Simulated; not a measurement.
# InAg2B2: a trial structure relaxed, part 4 of 4

Aim: relax a trial structure of InAg2B2 and see where it ends.

DFT PBE, scalar-relativistic, plane waves, PAW. The steps go on from the part before.

### 5 A further run, with the input changed

input.yaml reads:

```yaml
crystal:
  lattice:
    - [-1.4538446689, 1.4538446689, 8.5097747969]
    - [1.4538446689, -1.4538446689, 8.5097747969]
    - [1.4538446689, 1.4538446689, -8.5097747969]
  atoms:
    - { symbol: In, position: [0.0, 0.0, 0.0] }
    - { symbol: Ag, position: [0.3657726903, 0.3657726903, 0.0] }
    - { symbol: Ag, position: [0.6342273097, 0.6342273097, 0.0] }
    - { symbol: B, position: [0.75, 0.25, 0.5] }
    - { symbol: B, position: [0.25, 0.75, 0.5] }
basis:
  ecutwfc: 420
kpoints:
  mp_grid: { grid: [18, 18, 18] }
hamiltonian:
  xc: pbe
scf:
  occupations: { method: gaussian, width: 0.1 }
  max_iter: 80
output:
  forces: true
  eigenvaluess: true
  stress: true
```

Started as:

```bash
dft run input.yaml --threads 1 --pin off --max-ram 2560MiB --backend cpu --events-out ev --progress --plain --runs-dir out
```

What it wrote:

```text
Error: YAML parse error: error: line 23 column 3: unknown field `eigenvaluess`, expected one of write_density, write_potential, write_potential_components, volumetric_format, write_bands, fatbands, populations, hubbard, elf, band_densities, bader, dos, optics, efg, charged_corrections, wannier, polarization, topological_invariants, transmission, current_voltage, crpa, pair_interaction, rpa_energy, embedding, core_levels, xc_energy_on_converged_density, boltztrap, local_orbitals, orbitals, eigenstates, states_by_energy, atomic_orbital_hamiltonian, active_space, given_orbital_levels, support_matrices, forces, stress, cutoff_correction, eigenvalues, band_residual_tolerance, publish_guard_bands
  --> <input>:23:3
   |
21 | output:
22 |   forces: true
23 |   eigenvaluess: true
   |   ^ unknown field `eigenvaluess`, expected one of write_density, write_potential, write_potential_components, volumetric_format, write_bands, fatbands, populations, hubbard, elf, band_densities, bader, dos, optics, efg, charged_corrections, wannier, polarization, topological_invariants, transmission, current_voltage, crpa, pair_interaction, rpa_energy, embedding, core_levels, xc_energy_on_converged_density, boltztrap, local_orbitals, orbitals, eigenstates, states_by_energy, atomic_orbital_hamiltonian, active_space, given_orbital_levels, support_matrices, forces, stress, cutoff_correction, eigenvalues, band_residual_tolerance, publish_guard_bands
24 |   stress: true
   |
```

Wall time 0.07 s (1 thread of Intel Xeon at 2.70GHz, shared host); peak memory 0.027 GiB.

### 6 Reading the log

The program refused the input before any cycle. Its message: «line 23 column 3: unknown field `eigenvaluess`, expected one of write_density, write_potential, write_potential_components, volumetric_format, ...»

In the input, output.eigenvaluess is true. The parser met a name that isn't among its keywords: a slip in spelling.

Fix: spell the key as the program lists it.

### 7 Outcome

This closing draws on all 4 parts. Changes of volume or cell count from the first structure of part 1.

```
                              quantity                                                                       value
symmetry at the end (tolerance 0.05 Å)                                                space group I4/mmm (No. 139)
                     conventional cell  a = 2.908 Å, b = 2.908 Å, c = 17.020 Å, α = 90.00°, β = 90.00°, γ = 90.00°
                                volume                                                               14.39 Å³/atom
              energy over the elements                                                               +0.71 eV/atom
                       gap on the mesh                                                                none (metal)
```

In words: The space group I4/mmm (No. 139) is kept, and the volume per atom shrinks by 2.1 % from the first guess. With a positive formation energy it can't be a ground state. No finished test with a distortion of lower symmetry is shown, so the end may be a saddle point.
